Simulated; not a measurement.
# Ge: a trial structure relaxed, part 2 of 2

Aim: relax a trial structure of Ge and see where it ends.

DFT PBE, scalar-relativistic, plane waves, PAW.

### Step 4. Another rough relaxation

The end of the coarse run is made exact in the group found at a tolerance of 0.06 Å and reduced to its primitive cell.

input.yaml reads:

```yaml
crystal:
  lattice:
    - [3.3014792502, 0.0, 0.0]
    - [0.0, 3.8836527129, 0.0]
    - [0.0, 0.0, 3.1228016045]
  atoms:
    - { symbol: Ge, position: [0.5, 0.0, 0.6659545632] }
    - { symbol: Ge, position: [0.0, 0.5, 0.3340454368] }
basis:
  ecutwfc: 420
kpoints:
  mp_grid: { grid: [6, 4, 6] }
hamiltonian:
  xc: pbe
scf:
  occupations: { method: gaussian, width: 0.1 }
  lower_state_search: "off"
output:
  forces: true
  stress: true
  eigenvalues: true
relax:
  adjacent_minimum: "off"
  f_tol: 0.04
  max_steps: 70
  cell: { stress_tol: 0.4 }
```

Launch:

```console
$ dft run input.yaml --threads 1 --pin off --max-ram 2560MiB --backend cpu --events-out ev --progress --plain --runs-dir out
```

Log:

```text
Warning: RAYON_NUM_THREADS=1 ignored (pool sized by the plan → 1); use --threads N
Engine: dft, aarch64-unknown-linux-gnu
Pseudopotentials: kind: paw
Pseudopotential: Ge, paw, valence charge 14, recommended cutoff 420 eV (normal), Ge.paw
Functional definition: PBE
  parameter kappa = 0.804
  parameter beta = 0.06672455060314922
  exchange = pbe_x(kappa = kappa, mu = beta*pi^2/3)
  correlation = pbe_c(beta = beta)
Crystal: 2 atoms, lattice volume = 40.040 Å³
Basis set: ecut = 420 eV, 785 PW (Γ), exchange–correlation on 48×54×48 points (8 copies of the dense FFT grid, shifted against one another)
Bands: 18, of which v1, the nominal top of the filled ones, is band 14 counted from 1 (13 counted from 0)
Symmetry: 8 space group operations
Space group: Pmmn (ITA 59), of the structure as read, at distance tolerance 3.4e-5 Å
k-points: 48 of 144
Non-local potential: Ge, projectors of the file, l = 0: 2, l = 1: 2, l = 2: 3, l = 3: 1
PAW form: soft (Blöchl's): semilocal exchange-correlation on the pseudo side does not see the compensation charge
PAW one-centre angular grid: Ge, 590 points (default); XC on 64 Gauss nodes
Initial density: superposition of atomic densities (neutral atoms: chi_scale 0, normalization atom), corrected by the library's trained network
Initial wavefunctions: pseudopotential atomic-orbital guess
Functional: x = pbe(κ = 0.804, μ = 0.2195149727645171), c = pbe(β = 0.06672455060314922)
SCF iter   1: F=—  HF=-8589.248390 eV  |F-HF|=—  |Δ(HF+E_count)|=         —  Δρ=1.68e-3  dr2=9.29e-4  ethr=1.77e-3  ⟨swp⟩=4.9  Hψ=3523  notcnv=0
preconditioner: auto → none  [insulator: Δε(μ)=0.112 eV  Ē_g=22.893 eV  σ=0.100 eV  W_gap=0.50  n_scr=10 (ndim 8)  ℏωp=31.1 eV  f_vac=0.000  D(μ)=1.47/eV (n_scr^D=10)  ε∞_Penn≈2.8]
SCF iter   2: F=—  HF=-8589.247921 eV  |F-HF|=—  |Δ(HF+E_count)|=   4.69e-4  Δρ=7.41e-4  dr2=1.38e-4  ethr=3.32e-6  ⟨swp⟩=2.6  Hψ=1908  notcnv=0
SCF iter   3: F=—  HF=-8589.247994 eV  |F-HF|=—  |Δ(HF+E_count)|=   7.32e-5  Δρ=2.52e-4  dr2=1.25e-5  ethr=4.94e-7  ⟨swp⟩=2.0  Hψ=1521  notcnv=0
SCF iter   4: F=—  HF=-8589.247981 eV  |F-HF|=—  |Δ(HF+E_count)|=   1.31e-5  Δρ=7.42e-5  dr2=9.14e-7  ethr=4.45e-8  ⟨swp⟩=2.0  Hψ=1520  notcnv=0
iter 5 did not close the SCF: its close was put off for the readings that it lacked (scf_convergence_deferred on its scf_iter line)
SCF iter   5: F=-8589.247982 eV  HF=-8589.247982 eV  |F-HF|=6.91e-11  |Δ(HF+E_count)|=   1.43e-6  Δρ=1.00e-5  dr2=1.79e-8  ethr=3.26e-9  ⟨swp⟩=2.0  Hψ=1510  notcnv=0
SCF iter   6: F=-8589.247982 eV  HF=-8589.247983 eV  |F-HF|=1.87e-9  |Δ(HF+E_count)|=   1.31e-8  Δρ=2.05e-6  dr2=1.05e-9  ethr=6.38e-11  ⟨swp⟩=1.8  Hψ=2710  notcnv=0
SCF 1 converged in 6 iterations: F = -8589.247982 eV  dr2 = 1.05e-9
relax step   1: F+E_penalty+E_count = -8589.24798250 eV  Δ(F+E_penalty+E_count) = +0.000e0 eV  max|allowed force component| = 5.383e-2 eV/Å  Δτ_max = 0.0000 Å  P = -0.037 GPa  Ω = 40.040 Å³  (6 SCF iters, dr2 threshold 1.00e-7 eV, accepted)
Crystal: 2 atoms, lattice volume = 39.299 Å³
Basis set: ecut = 420 eV, 759 PW (Γ), exchange–correlation on 48×54×48 points (8 copies of the dense FFT grid, shifted against one another)
Initial density: handed on by an earlier stage of this run
Initial wavefunctions: those handed on with the density
iter 1 solved again at ethr=5.32e-6 eV; its pass at ethr=3.10e-3 eV (dr2=1.49e-3 eV) is discarded
SCF iter   1: F=—  HF=-8589.320664 eV  |F-HF|=—  |Δ(HF+E_count)|=         —  Δρ=2.10e-3  dr2=1.55e-3  ethr=5.32e-6  ⟨swp⟩=2.6  Hψ=5385  notcnv=0
preconditioner: auto → Kerker (q_TF=auto, 2.578 Å⁻¹)  [metal: Δε(μ)=0.061 eV  Ē_g=22.982 eV  σ=0.100 eV  W_gap=0.33  n_scr=10 (ndim 8)  ℏωp=31.3 eV  f_vac=0.000  D(μ)=0.46/eV (n_scr^D=0)]
SCF iter   2: F=—  HF=-8589.320647 eV  |F-HF|=—  |Δ(HF+E_count)|=   1.76e-5  Δρ=1.41e-3  dr2=7.33e-4  ethr=5.32e-6  ⟨swp⟩=1.0  Hψ=864  notcnv=0
SCF iter   3: F=—  HF=-8589.320618 eV  |F-HF|=—  |Δ(HF+E_count)|=   2.86e-5  Δρ=1.42e-4  dr2=7.71e-6  ethr=2.62e-6  ⟨swp⟩=1.6  Hψ=947  notcnv=0
SCF iter   4: F=—  HF=-8589.320641 eV  |F-HF|=—  |Δ(HF+E_count)|=   2.23e-5  Δρ=4.37e-5  dr2=5.52e-7  ethr=2.76e-8  ⟨swp⟩=2.0  Hψ=1532  notcnv=0
SCF iter   5: F=-8589.320640 eV  HF=-8589.320640 eV  |F-HF|=3.87e-8  |Δ(HF+E_count)|=   4.06e-7  Δρ=1.91e-5  dr2=1.22e-7  ethr=7.14e-10  ⟨swp⟩=5.0  Hψ=3858  notcnv=0
SCF 2 converged in 5 iterations: F = -8589.320640 eV  dr2 = 1.22e-7
relax step   2: F+E_penalty+E_count = -8589.32064008 eV  Δ(F+E_penalty+E_count) = -7.266e-2 eV  max|allowed force component| = 6.372e-2 eV/Å  Δτ_max = 0.0155 Å  P = +0.920 GPa  Ω = 39.299 Å³  energy of the carried Pulay correction = +1.404e-4 eV  (5 SCF iters, dr2 threshold 2.00e-7 eV, accepted)
Crystal: 2 atoms, lattice volume = 39.898 Å³
Basis set: ecut = 420 eV, 775 PW (Γ), exchange–correlation on 48×54×48 points (8 copies of the dense FFT grid, shifted against one another)
iter 1 solved again at ethr=2.82e-5 eV; its pass at ethr=3.10e-3 eV (dr2=7.89e-3 eV) is discarded
SCF iter   1: F=—  HF=-8589.401004 eV  |F-HF|=—  |Δ(HF+E_count)|=         —  Δρ=4.28e-3  dr2=8.50e-3  ethr=2.82e-5  ⟨swp⟩=2.3  Hψ=5371  notcnv=0
preconditioner: auto → Kerker (q_TF=auto, 2.572 Å⁻¹)  [metal: Δε(μ)=0.096 eV  Ē_g=23.048 eV  σ=0.100 eV  W_gap=0.49  n_scr=10 (ndim 8)  ℏωp=31.1 eV  f_vac=0.000  D(μ)=1.19/eV (n_scr^D=6)]
SCF iter   2: F=—  HF=-8589.399592 eV  |F-HF|=—  |Δ(HF+E_count)|=   1.41e-3  Δρ=2.79e-3  dr2=3.91e-3  ethr=2.82e-5  ⟨swp⟩=1.0  Hψ=864  notcnv=0
preconditioner: auto → none  [insulator: Δε(μ)=0.112 eV  Ē_g=23.049 eV  σ=0.100 eV  W_gap=0.56  n_scr=10 (ndim 8)  ℏωp=31.1 eV  f_vac=0.000  D(μ)=1.17/eV (n_scr^D=6)  ε∞_Penn≈2.8]
SCF iter   3: F=—  HF=-8589.398409 eV  |F-HF|=—  |Δ(HF+E_count)|=   1.18e-3  Δρ=2.08e-4  dr2=8.27e-6  ethr=1.39e-5  ⟨swp⟩=2.0  Hψ=1048  notcnv=0
SCF iter   4: F=—  HF=-8589.398433 eV  |F-HF|=—  |Δ(HF+E_count)|=   2.38e-5  Δρ=7.25e-5  dr2=1.22e-6  ethr=2.95e-8  ⟨swp⟩=2.0  Hψ=1541  notcnv=0
iter 5 did not close the SCF: its close was put off for the readings that it lacked (scf_convergence_deferred on its scf_iter line)
SCF iter   5: F=-8589.398431 eV  HF=-8589.398431 eV  |F-HF|=7.10e-9  |Δ(HF+E_count)|=   1.82e-6  Δρ=1.68e-5  dr2=5.91e-8  ethr=4.35e-9  ⟨swp⟩=2.0  Hψ=1537  notcnv=0
SCF iter   6: F=-8589.398431 eV  HF=-8589.398431 eV  |F-HF|=6.55e-11  |Δ(HF+E_count)|=   7.69e-9  Δρ=2.87e-6  dr2=1.03e-9  ethr=2.11e-10  ⟨swp⟩=2.1  Hψ=2772  notcnv=0
SCF 3 converged in 6 iterations: F = -8589.398431 eV  dr2 = 1.03e-9
relax step   3: F+E_penalty+E_count = -8589.39843084 eV  Δ(F+E_penalty+E_count) = -7.779e-2 eV  max|allowed force component| = 1.327e-1 eV/Å  Δτ_max = 0.0599 Å  P = -0.120 GPa  Ω = 39.898 Å³  energy of the carried Pulay correction = +2.679e-5 eV  (6 SCF iters, dr2 threshold 2.00e-7 eV, accepted)
[... from here on, the SCF cycles and remarks between the steps are left out ...]
relax step   4: F+E_penalty+E_count = -8589.40027360 eV  Δ(F+E_penalty+E_count) = -1.843e-3 eV  max|allowed force component| = 2.244e-1 eV/Å  Δτ_max = 0.1764 Å  P = +2.433 GPa  Ω = 38.628 Å³  energy of the carried Pulay correction = +2.699e-4 eV  (6 SCF iters, dr2 threshold 2.00e-7 eV, accepted)
relax step   5: F+E_penalty+E_count = -8589.45194959 eV  Δ(F+E_penalty+E_count) = -5.168e-2 eV  max|allowed force component| = 4.277e-2 eV/Å  Δτ_max = 0.1914 Å  P = -2.187 GPa  Ω = 41.054 Å³  energy of the carried Pulay correction = -1.881e-4 eV  (7 SCF iters, dr2 threshold 2.00e-7 eV, accepted)
relax step   6: F+E_penalty+E_count = -8589.45317305 eV  Δ(F+E_penalty+E_count) = -1.223e-3 eV  max|allowed force component| = 1.799e-2 eV/Å  Δτ_max = 0.0199 Å  P = +1.486 GPa  Ω = 39.159 Å³  energy of the carried Pulay correction = +1.672e-4 eV  (6 SCF iters, dr2 threshold 2.00e-7 eV, accepted)
relax step   7: F+E_penalty+E_count = -8589.46414155 eV  Δ(F+E_penalty+E_count) = -1.097e-2 eV  max|allowed force component| = 6.179e-3 eV/Å  Δτ_max = 0.0694 Å  P = -0.189 GPa  Ω = 39.882 Å³  energy of the carried Pulay correction = +2.979e-5 eV  (6 SCF iters, dr2 threshold 2.00e-7 eV, accepted)
relax step   8: F+E_penalty+E_count = -8589.46333334 eV  Δ(F+E_penalty+E_count) = +8.082e-4 eV  max|allowed force component| = 4.899e-3 eV/Å  Δτ_max = 0.0284 Å  P = +0.140 GPa  Ω = 39.762 Å³  energy of the carried Pulay correction = +5.230e-5 eV  (5 SCF iters, dr2 threshold 2.00e-7 eV, rejected (line search))
relax step   9: F+E_penalty+E_count = -8589.46500862 eV  Δ(F+E_penalty+E_count) = -8.671e-4 eV  max|allowed force component| = 4.596e-3 eV/Å  Δτ_max = 0.0039 Å  P = -0.039 GPa  Ω = 39.840 Å³  energy of the carried Pulay correction = +3.759e-5 eV  (7 SCF iters, accepted)
relax step  10: F+E_penalty+E_count = -8589.47259925 eV  Δ(F+E_penalty+E_count) = -7.591e-3 eV  max|allowed force component| = 4.617e-3 eV/Å  Δτ_max = 0.0000 Å  P = +0.340 GPa  Ω = 39.840 Å³  stress off target by 9.00e-1 GPa  SCF on the basis re-selected at this cell (its energy is not comparable with the rows above)  (8 SCF iters)
relax step  11: F+E_penalty+E_count = -8589.47360244 eV  Δ(F+E_penalty+E_count) = -1.003e-3 eV  max|allowed force component| = 2.961e-3 eV/Å  Δτ_max = 0.0196 Å  P = +0.045 GPa  Ω = 39.959 Å³  energy of the carried Pulay correction = -2.146e-5 eV  (4 SCF iters, dr2 threshold 2.00e-7 eV, accepted)
iter 1 solved again at ethr=5.97e-8 eV; its pass at ethr=3.10e-3 eV (dr2=1.67e-5 eV) is discarded
SCF iter   1: F=—  HF=-8589.472789 eV  |F-HF|=—  |Δ(HF+E_count)|=         —  Δρ=5.03e-4  dr2=2.19e-6  ethr=5.97e-8  ⟨swp⟩=3.0  Hψ=5766  notcnv=0
preconditioner: auto → Kerker (q_TF=auto, 2.571 Å⁻¹)  [metal: Δε(μ)=0.079 eV  Ē_g=23.401 eV  σ=0.100 eV  W_gap=0.39  n_scr=10 (ndim 8)  ℏωp=31.1 eV  f_vac=0.000  D(μ)=1.26/eV (n_scr^D=10)]
SCF iter   2: F=—  HF=-8589.473414 eV  |F-HF|=—  |Δ(HF+E_count)|=   6.25e-4  Δρ=2.55e-4  dr2=5.67e-7  ethr=7.81e-9  ⟨swp⟩=2.0  Hψ=996  notcnv=0
SCF iter   3: F=—  HF=-8589.473626 eV  |F-HF|=—  |Δ(HF+E_count)|=   2.11e-4  Δρ=7.36e-6  dr2=6.95e-9  ethr=2.02e-9  ⟨swp⟩=1.9  Hψ=954  notcnv=0
SCF iter   4: F=—  HF=-8589.473626 eV  |F-HF|=—  |Δ(HF+E_count)|=   9.76e-8  Δρ=2.27e-6  dr2=2.53e-9  ethr=4.57e-12  ⟨swp⟩=4.0  Hψ=3053  notcnv=0
SCF iter   5: F=-8589.473626 eV  HF=-8589.473626 eV  |F-HF|=1.96e-10  |Δ(HF+E_count)|=   1.07e-9  Δρ=9.72e-7  dr2=4.86e-10  ethr=4.57e-12  ⟨swp⟩=4.0  Hψ=2595  notcnv=0
SCF 12 converged in 5 iterations: F = -8589.473626 eV  dr2 = 4.86e-10
relax step  12: F+E_penalty+E_count = -8589.47362571 eV  Δ(F+E_penalty+E_count) = -2.326e-5 eV  max|allowed force component| = 2.975e-3 eV/Å  Δτ_max = 0.0000 Å  P = +0.045 GPa  Ω = 39.959 Å³  stress off target by 1.50e-1 GPa  SCF on the basis re-selected at this cell (its energy is not comparable with the rows above)  (5 SCF iters)
basis re-selected at this cell: Δ(F+E_penalty+E_count) = -2.326e-5 eV, ΔP = -0.000 GPa vs the last step (what re-selecting the basis moved, of the pressure what is left beyond the Pulay correction that the steps carried, after the strain that the cell walked since its last selection, with what the two solves' SCF thresholds leave and, on support functions, any second-order correction that the steps lacked; it is no measure of the basis error at this ecutwfc). This SCF's stress stands 1.50e-1 GPa from its target on what of the cell is left free (relax.cell.stress_tol is 4.00e-1 GPa) and its largest allowed force component is 2.97e-3 eV/Å (relax.f_tol is 4.00e-2 eV/Å): within both
SCF converged after 5 iterations
Free energy (F): -8589.473626 eV
Harris-Foulkes:  -8589.473626 eV  (|F-HF|=1.96e-10)
Internal energy: -8589.467318 eV  (E = F + TS)
E sigma→0 (E₀):  -8589.470472 eV
Entropy (-TS):   -0.006308 eV (-3.154 meV/atom)
Fermi energy:    9.979798 eV
--- Per-component energies (eV) ---
  E_band       = -252.548405
  E_kinetic    = 220.771115
  E_local      = -4452.452171  (includes V_loc(G=0)·N_el)
  E_nonlocal   = 832.658674
  E_hartree    = 1946.378356
  E_xc         = -150.849171
  E_vxc        = -128.713575  (∫ρ·V_xc dr)
  E_paw        = -4035.246470  (= ΣΔE_a)
  E_vpaw       = -617.570251  (= ΣTr[D̂ρ^β])
  E_aug_tail   = 0.000716  (compensation charges beyond the density's cutoff)
  E_ewald      = -2950.728368
  E_smearing   = -0.006308  (= −TS)
  E_closure    = -0.000000  (closes the sum)
  Σ components = -8589.473626   (vs F -8589.473626, Δ=0.00e0)
--- Forces (eV/Å), atoms counted from 1 ---
  atom   1  Ge     0.00000000     0.00000000     0.00297471
  atom   2  Ge     0.00000000     0.00000000    -0.00297471
  max |Σ_I F_I| component: 0.00e0 eV/Å
--- Stress (GPa, compression-positive) ---
        0.150088       0.000000       0.000000
        0.000000       0.028013       0.000000
        0.000000       0.000000      -0.044306
  P = ⅓ Tr σ = 0.0446 GPa (0.446 kbar)
--- Band table (eV; the first three rows and the last of 48) ---
  k-point 0: bands = ["-14.7102", "-14.6910", "-14.6192", "-14.5797", "-14.5228", "-14.5180", "-14.4626", "-14.4592", "-14.4565", "-14.3782", "-2.7526", "5.0975", "7.4313", "7.5930", "13.2033", "16.0348", "16.7441", "16.7975"]
  k-point 1: bands = ["-14.7073", "-14.6489", "-14.6161", "-14.5419", "-14.5370", "-14.5317", "-14.4763", "-14.4729", "-14.4554", "-14.3774", "-2.2327", "5.6138", "7.9131", "8.0746", "11.7104", "13.7046", "17.2286", "17.2821"]
  k-point 2: bands = ["-14.7014", "-14.6099", "-14.5799", "-14.5747", "-14.5652", "-14.5037", "-14.5004", "-14.4532", "-14.4352", "-14.3758", "-0.7405", "6.9910", "7.1818", "9.1655", "9.3260", "13.7906", "15.1607", "18.4802"]
  k-point 47: bands = ["-14.6105", "-14.6105", "-14.6059", "-14.6059", "-14.5161", "-14.5161", "-14.5077", "-14.5077", "-14.3880", "-14.3880", "4.7418", "4.7418", "7.2687", "7.2687", "7.5573", "7.5573", "13.1184", "13.1184"]
--- Relaxed structure (10 steps of the walk, 9 accepted, 2 SCFs on fresh bases) ---
  F+E_penalty+E_count = -8589.47362571 eV   max|allowed force component| = 2.975e-3 eV/Å   (the final SCF, on the basis selected at the relaxed cell)
  cell:  # Å, volume = 39.9591 Å³
    - [3.8310195067725274, 0.0, 0.0]
    - [0.0, 3.793253972214954, 0.0]
    - [0.0, 0.0, 2.749727677220077]
  atoms:
    - { symbol: Ge, position: [0.5, 0.0, 0.4978161401872376] }
    - { symbol: Ge, position: [0.0, 0.49999999999999994, 0.5021838598127624] }
```

Run time: 47 s. Hardware: 1 thread of Arm Neoverse N1, shared host; peak memory 0.32 GiB.

Relaxation path:

| step | E - E(step 1) (eV/cell) | largest force component (eV/Å) | pressure (GPa) | volume (Å³) |
| --- | --- | --- | --- | --- |
| 1 | 0.0000 | 0.0538 | -0.04 | 40.04 |
| 2 | -0.0727 | 0.0637 | 0.92 | 39.30 |
| 3 | -0.1504 | 0.1327 | -0.12 | 39.90 |
| 4 | -0.1523 | 0.2244 | 2.43 | 38.63 |
| 5 | -0.2040 | 0.0428 | -2.19 | 41.05 |
| 6 | -0.2052 | 0.0180 | 1.49 | 39.16 |
| 7 | -0.2162 | 0.0062 | -0.19 | 39.88 |
| 8 | -0.2154 | 0.0049 | 0.14 | 39.76 |
| 9 | -0.2170 | 0.0046 | -0.04 | 39.84 |
| 10 | -0.2246 | 0.0046 | 0.34 | 39.84 |
| 11 | -0.2256 | 0.0030 | 0.04 | 39.96 |
| 12 | -0.2256 | 0.0030 | 0.04 | 39.96 |

Step 1 is the start. Steps 10, 12 each repeat the geometry before them on a plane-wave basis chosen anew, so the energy can jump there without any move. Step 8 was tried and not accepted.

|  | before | after | change |
| --- | --- | --- | --- |
| a (Å) | 3.301 | 3.831 | +16.0 % |
| b (Å) | 3.884 | 3.793 | -2.3 % |
| c (Å) | 3.123 | 2.750 | -11.9 % |
| volume (Å³/atom) | 20.02 | 19.98 | -0.2 % |
| shortest distance (Å) | 2.751 | 2.696 | -2.0 % |
| space group (0.01 Å) | Pmmn | Pmmn | same |

Forces and stress were held to the start's 8 operations: a distortion of lower symmetry was not tested.

### Step 5. Final relaxation

The end of the coarse run is made exact in the group found at a tolerance of 0.06 Å and reduced to its primitive cell, now 1 atoms.

input.yaml reads:

```yaml
crystal:
  lattice:
    - [2.713656431, 0.0, 0.0]
    - [0.0, 2.713656431, 0.0]
    - [0.0, 0.0, 2.713656431]
  atoms:
    - { symbol: Ge, position: [0.5, 0.5, 0.5] }
basis:
  ecutwfc: 420
kpoints:
  mp_grid: { grid: [20, 20, 20] }
hamiltonian:
  xc: pbe
scf:
  occupations: { method: gaussian, width: 0.1 }
output:
  forces: true
  stress: true
  eigenvalues: true
relax:
  adjacent_minimum: "off"
  f_tol: 0.01
  max_steps: 80
  cell: { stress_tol: 0.05 }
```

Launch:

```console
$ dft run input.yaml --threads 1 --pin off --max-ram 2560MiB --backend cpu --events-out ev --progress --plain --runs-dir out
```

Log, cut to the lines that bear on the results:

```text
Warning: RAYON_NUM_THREADS=1 ignored (pool sized by the plan → 1); use --threads N
[...]
[... 3 set-up lines as earlier in the session ...]
[...]
Crystal: 1 atoms, lattice volume = 19.983 Å³
Basis set: ecut = 420 eV, 389 PW (Γ), exchange–correlation on 40×40×40 points (8 copies of the dense FFT grid, shifted against one another)
Bands: 11, of which v1, the nominal top of the filled ones, is band 7 counted from 1 (6 counted from 0)
Symmetry: 48 space group operations
Space group: Pm-3m (ITA 221), of the structure as read, at distance tolerance 2.7e-5 Å
k-points: 286 of 8000
[...]
SCF iter   1: F=—  HF=-4294.737488 eV  |F-HF|=—  |Δ(HF+E_count)|=         —  Δρ=1.14e-3  dr2=1.77e-4  ethr=1.77e-3  ⟨swp⟩=5.1  Hψ=18138  notcnv=0
[...]
Fermi energy:    9.983433 eV
[...]
--- Forces (eV/Å), atoms counted from 1 ---
  atom   1  Ge     0.00000000    -0.00000000    -0.00000000
[...]
--- Stress (GPa, compression-positive) ---
        0.024286      -0.000000       0.000000
       -0.000000       0.024286       0.000000
        0.000000       0.000000       0.024286
  P = ⅓ Tr σ = 0.0243 GPa (0.243 kbar)
--- Band table (eV; the first three rows and the last of 286) ---
  k-point 0: bands = ["-14.6584", "-14.6584", "-14.4158", "-14.4158", "-14.4158", "-2.7299", "16.5850", "16.5850", "16.5850", "19.9712", "19.9712"]
[...]
--- Relaxed structure (2 steps of the walk, 2 accepted, 1 SCFs on fresh bases) ---
  F+E_penalty+E_count = -4294.73748472 eV   max|allowed force component| = 0.000e0 eV/Å   (the final SCF, on the basis selected at the relaxed cell)
  cell:  # Å, volume = 19.9165 Å³
    - [2.7106335851461805, 0.0, 0.0]
    - [-1.2839532962581572e-34, 2.7106335851461805, 6.419766481290786e-35]
    - [0.0, 6.419766481290786e-35, 2.7106335851461805]
  atoms:
    - { symbol: Ge, position: [0.49999999999999994, 0.49999999999999994, 0.49999999999999994] }
```

Run time: 23 s. Hardware: 1 thread of Arm Neoverse N1, shared host; peak memory 0.35 GiB.

Relaxation path:

| step | energy from step 1 (eV/cell) | largest force component (eV/Å) | pressure (GPa) | volume (Å³) |
| --- | --- | --- | --- | --- |
| 1 | 0.0000 | 0.0000 | -0.20 | 19.98 |
| 2 | 0.0000 | 0.0000 | 0.02 | 19.92 |
| 3 | 0.0000 | 0.0000 | 0.02 | 19.92 |

Step 1 is the start. Step 3 repeats the geometry before it on a plane-wave basis chosen anew for that cell, so its energy need not be comparable with the rows above.

|  | before | after | change |
| --- | --- | --- | --- |
| a (Å) | 2.714 | 2.711 | -0.1 % |
| b (Å) | 2.714 | 2.711 | -0.1 % |
| c (Å) | 2.714 | 2.711 | -0.1 % |
| volume (Å³/atom) | 19.98 | 19.92 | -0.3 % |
| shortest distance (Å) | 2.714 | 2.711 | -0.1 % |
| space group (0.01 Å) | Pm-3m | Pm-3m | same |

Forces and stress were held to the start's 48 operations: a distortion of lower symmetry was not tested.

### Step 6. Outcome

This closing draws on all 2 parts. Changes of volume or cell count from the first structure of part 1.

```
                              quantity                                                                      value
symmetry at the end (tolerance 0.05 Å)                                                space group Pm-3m (No. 221)
                     conventional cell  a = 2.711 Å, b = 2.711 Å, c = 2.711 Å, α = 90.00°, β = 90.00°, γ = 90.00°
                                volume                                                              19.92 Å³/atom
        energy over the standard state                                                              +0.24 eV/atom
                       gap on the mesh                                                               none (metal)
```

The symmetry goes from space group Pmmn (No. 59) to space group Pm-3m (No. 221), and the volume per atom shrinks by 12.2 % from the first guess. It lies above the element's standard state, so it is metastable at best. No finished test with a distortion of lower symmetry is shown, so the end may be a saddle point.
